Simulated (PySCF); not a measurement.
# One shape, several levels: CH6O3Sn (SMILES C[Sn](O)(O)O)

We compute a comparison of 6 runs (B2PLYP/def2-SVP, CAM-B3LYP/def2-SVP, M06-2X/def2-SVP, M06-L/def2-SVP, PBE0/def2-SVP, wB97X/def2-SVP) of CH6O3Sn. The job is set up through a Python script.

The calculation is run with PySCF 2.14.0.

### Step 1. The molecule

CH6O3Sn has 11 atoms, charge 0, and is taken as a singlet. SMILES: `C[Sn](O)(O)O`. Geometry: relaxed at PBE0-D4/def2-TZVP. This is one conformer, not always the lowest.

Bond lengths: C1–Sn2 2.109 Å, Sn2–O3 1.959 Å, Sn2–O4 1.959 Å, Sn2–O5 1.959 Å, C1–H6 1.089 Å, C1–H7 1.089 Å, C1–H8 1.089 Å, O3–H9 0.961 Å, O4–H10 0.961 Å, O5–H11 0.961 Å. Some angles: C1–Sn2–O3 112.6°, C1–Sn2–O4 112.6°, C1–Sn2–O5 112.6°, O3–Sn2–O4 106.2°, O3–Sn2–O5 106.2°, O4–Sn2–O5 106.2°, Sn2–C1–H6 109.0°, Sn2–C1–H7 109.1°, Sn2–C1–H8 109.0°, Sn2–O3–H9 111.8°.

### Step 2. The energy at B2PLYP/def2-SVP (core potential) (run 1)

The input, job.py:

```python
from pyscf import gto, dft, mp

mol = gto.M(
    atom='''
C   -1.634780   0.821450   0.161210
Sn   0.242220  -0.121540  -0.023890
O    0.658370  -1.274060   1.505120
O    1.718000   1.160190  -0.160160
O    0.358560  -1.259930  -1.614460
H   -1.512400   1.751180   0.714920
H   -2.026840   1.031120  -0.832930
H   -2.314250   0.158830   0.695300
H    1.532360  -1.093390   1.861260
H    2.293460   0.964390  -0.904370
H    0.685300  -2.138250  -1.402000
''',
    max_memory=1860,
    ecp={'Sn': 'def2-svp'},
    verbose=3,
    charge=0,
    basis='def2-svp',
)

myscf = dft.RKS(mol)
myscf.xc = '0.53*HF + 0.47*B88, 0.73*LYP'
myscf.grids.level = 5
myscf.conv_tol = 1e-10
myscf.kernel()
if not myscf.converged:
    myscf = myscf.newton().run(myscf.mo_coeff, myscf.mo_occ)

pt = mp.MP2(myscf, frozen=8).run()
e_final = myscf.e_tot + 0.27 * pt.e_corr
print('PT2 part  %.8f' % (0.27 * pt.e_corr))
print('Final energy', e_final)
```

Command:

```sh
$ OMP_NUM_THREADS=1 python job.py
```

What it wrote:

```text
converged SCF energy = -480.723051949872
E(RMP2) = -481.739669396926  E_corr = -1.0166174470543
E(SCS-RMP2) = -481.711990824528  E_corr = -0.988938874656004
PT2 part  -0.27448671
Final energy -480.9975386605766
```

It took 41 s on 1 thread of Arm Neoverse V2, shared host; peak memory 0.62 GiB.

### Step 3. A single-point energy at CAM-B3LYP/def2-SVP (core potential) (run 2)

The input, run.py:

```python
# C[Sn](O)(O)O
from pyscf import gto, dft

mol = gto.Mole()
mol.atom = [
    ('C', (-1.634780, 0.821450, 0.161210)),
    ('Sn', (0.242220, -0.121540, -0.023890)),
    ('O', (0.658370, -1.274060, 1.505120)),
    ('O', (1.718000, 1.160190, -0.160160)),
    ('O', (0.358560, -1.259930, -1.614460)),
    ('H', (-1.512400, 1.751180, 0.714920)),
    ('H', (-2.026840, 1.031120, -0.832930)),
    ('H', (-2.314250, 0.158830, 0.695300)),
    ('H', (1.532360, -1.093390, 1.861260)),
    ('H', (2.293460, 0.964390, -0.904370)),
    ('H', (0.685300, -2.138250, -1.402000)),
]
mol.max_memory = 1860
mol.basis = 'def2-svp'
mol.charge = 0
mol.verbose = 3
mol.ecp = {'Sn': 'def2-svp'}
mol.build()

myscf = dft.RKS(mol, xc='cam-b3lyp')
myscf.conv_tol = 1e-10
myscf.grids.level = 5
myscf.kernel()
if not myscf.converged:
    myscf = myscf.newton().run(myscf.mo_coeff, myscf.mo_occ)

etot = myscf.e_tot
print(f'total energy: {etot:.8f} hartree')
```

Command:

```sh
$ OMP_NUM_THREADS=1 python run.py
```

What it wrote:

```text
converged SCF energy = -481.398476161621
total energy: -481.39847616 hartree
```

It took 55 s on 1 thread of Arm Neoverse V2, shared host; peak memory 0.61 GiB.

Run 3 isn't shown in full; the table further down has it.

### Step 4. The energy at M06-L/def2-SVP (core potential) (run 4)

The input, calc.py:

```python
from pyscf import gto, dft

system = gto.Mole()
system.atom = '''
C   -1.634780   0.821450   0.161210
Sn   0.242220  -0.121540  -0.023890
O    0.658370  -1.274060   1.505120
O    1.718000   1.160190  -0.160160
O    0.358560  -1.259930  -1.614460
H   -1.512400   1.751180   0.714920
H   -2.026840   1.031120  -0.832930
H   -2.314250   0.158830   0.695300
H    1.532360  -1.093390   1.861260
H    2.293460   0.964390  -0.904370
H    0.685300  -2.138250  -1.402000
'''
system.ecp = {'Sn': 'def2-svp'}
system.charge = 0
system.verbose = 3
system.max_memory = 1860
system.basis = 'def2-svp'
system.build()

myscf = dft.RKS(system)
myscf.xc = 'm06-l'
myscf.conv_tol = 1e-10
myscf.grids.level = 5
myscf.kernel()
if not myscf.converged:
    myscf = myscf.newton().run(myscf.mo_coeff, myscf.mo_occ)

e_tot = myscf.e_tot
print('E = %.10f Eh' % e_tot)
```

Command:

```sh
$ OMP_NUM_THREADS=1 python calc.py
```

What it wrote:

```text
converged SCF energy = -481.64455715977
E = -481.6445571598 Eh
```

It took 86 s on 1 thread of Arm Neoverse V2, shared host; peak memory 0.63 GiB.

Run 5 isn't shown in full; the table further down has it.

### Step 5. A single-point energy at wB97X/def2-SVP (core potential) (run 6)

The input, job.py:

```python
# C[Sn](O)(O)O
from pyscf import gto, dft

mol = gto.M(
    atom='''
C       -1.634780       0.821450       0.161210
Sn       0.242220      -0.121540      -0.023890
O        0.658370      -1.274060       1.505120
O        1.718000       1.160190      -0.160160
O        0.358560      -1.259930      -1.614460
H       -1.512400       1.751180       0.714920
H       -2.026840       1.031120      -0.832930
H       -2.314250       0.158830       0.695300
H        1.532360      -1.093390       1.861260
H        2.293460       0.964390      -0.904370
H        0.685300      -2.138250      -1.402000
''',
    charge=0,
    basis='def2-svp',
    max_memory=1860,
    ecp={'Sn': 'def2-svp'},
    verbose=4,
    spin=0,
)

calc0 = dft.RKS(mol)
calc0.xc = 'wb97x'
calc0.conv_tol = 1e-10
calc0.grids.level = 5
calc0.kernel()
if not calc0.converged:
    calc0 = calc0.newton().run(calc0.mo_coeff, calc0.mo_occ)

energy = calc0.e_tot
print('Final energy', energy)
```

Command:

```sh
$ OMP_NUM_THREADS=1 python job.py
```

What it wrote:

```text
PySCF version 2.14.0

[... 80 lines left out ...]
converged SCF energy = -481.49160382416
Final energy -481.4916038241602
```

Wall time 54 s (1 thread of Arm Neoverse V2, shared host); peak memory 0.61 GiB.

### Step 6. Overview of the runs

| run | level | frozen core orbitals | energy (Eh) | dipole moment (D) | HOMO energy (eV) | LUMO energy (eV) | wall time |
| --- | --- | --- | --- | --- | --- | --- | --- |
| 1 | B2PLYP/def2-SVP (core potential) | 8 | -480.997539 | 0.13 | -9.59 | 0.87 | 41 s |
| 2 | CAM-B3LYP/def2-SVP (core potential) | – | -481.398476 | 0.06 | -9.50 | 0.63 | 55 s |
| 3 | M06-2X/def2-SVP (core potential) | – | -481.341504 | 0.04 | -9.67 | 0.65 | 81 s |
| 4 | M06-L/def2-SVP (core potential) | – | -481.644557 | 0.08 | -6.78 | -0.86 | 86 s |
| 5 | PBE0/def2-SVP (core potential) | – | -481.231134 | 0.09 | -8.11 | -0.37 | 37 s |
| 6 | wB97X/def2-SVP (core potential) | – | -481.491604 | 0.07 | -10.54 | 1.80 | 54 s |

### Step 7. What came out

| quantity | value |
| --- | --- |
| run 6: total energy | -481.49160 Eh |
| run 6: dipole moment | 0.07 D |
| run 6: HOMO energy | -10.54 eV |
| run 6: LUMO energy | 1.80 eV |
| run 6: HOMO–LUMO gap | 12.34 eV |

In words: The dipole moment (its size) runs from 0.04 D (M06-2X/def2-SVP) to 0.13 D (B2PLYP/def2-SVP). A double hybrid's value is that of its SCF part. The HOMO–LUMO gap runs from 5.91 eV (M06-L/def2-SVP) to 12.34 eV (wB97X/def2-SVP). Totals of different functionals can't be ranked against each other. All runs together took 5.9 min, the longest 86 s.
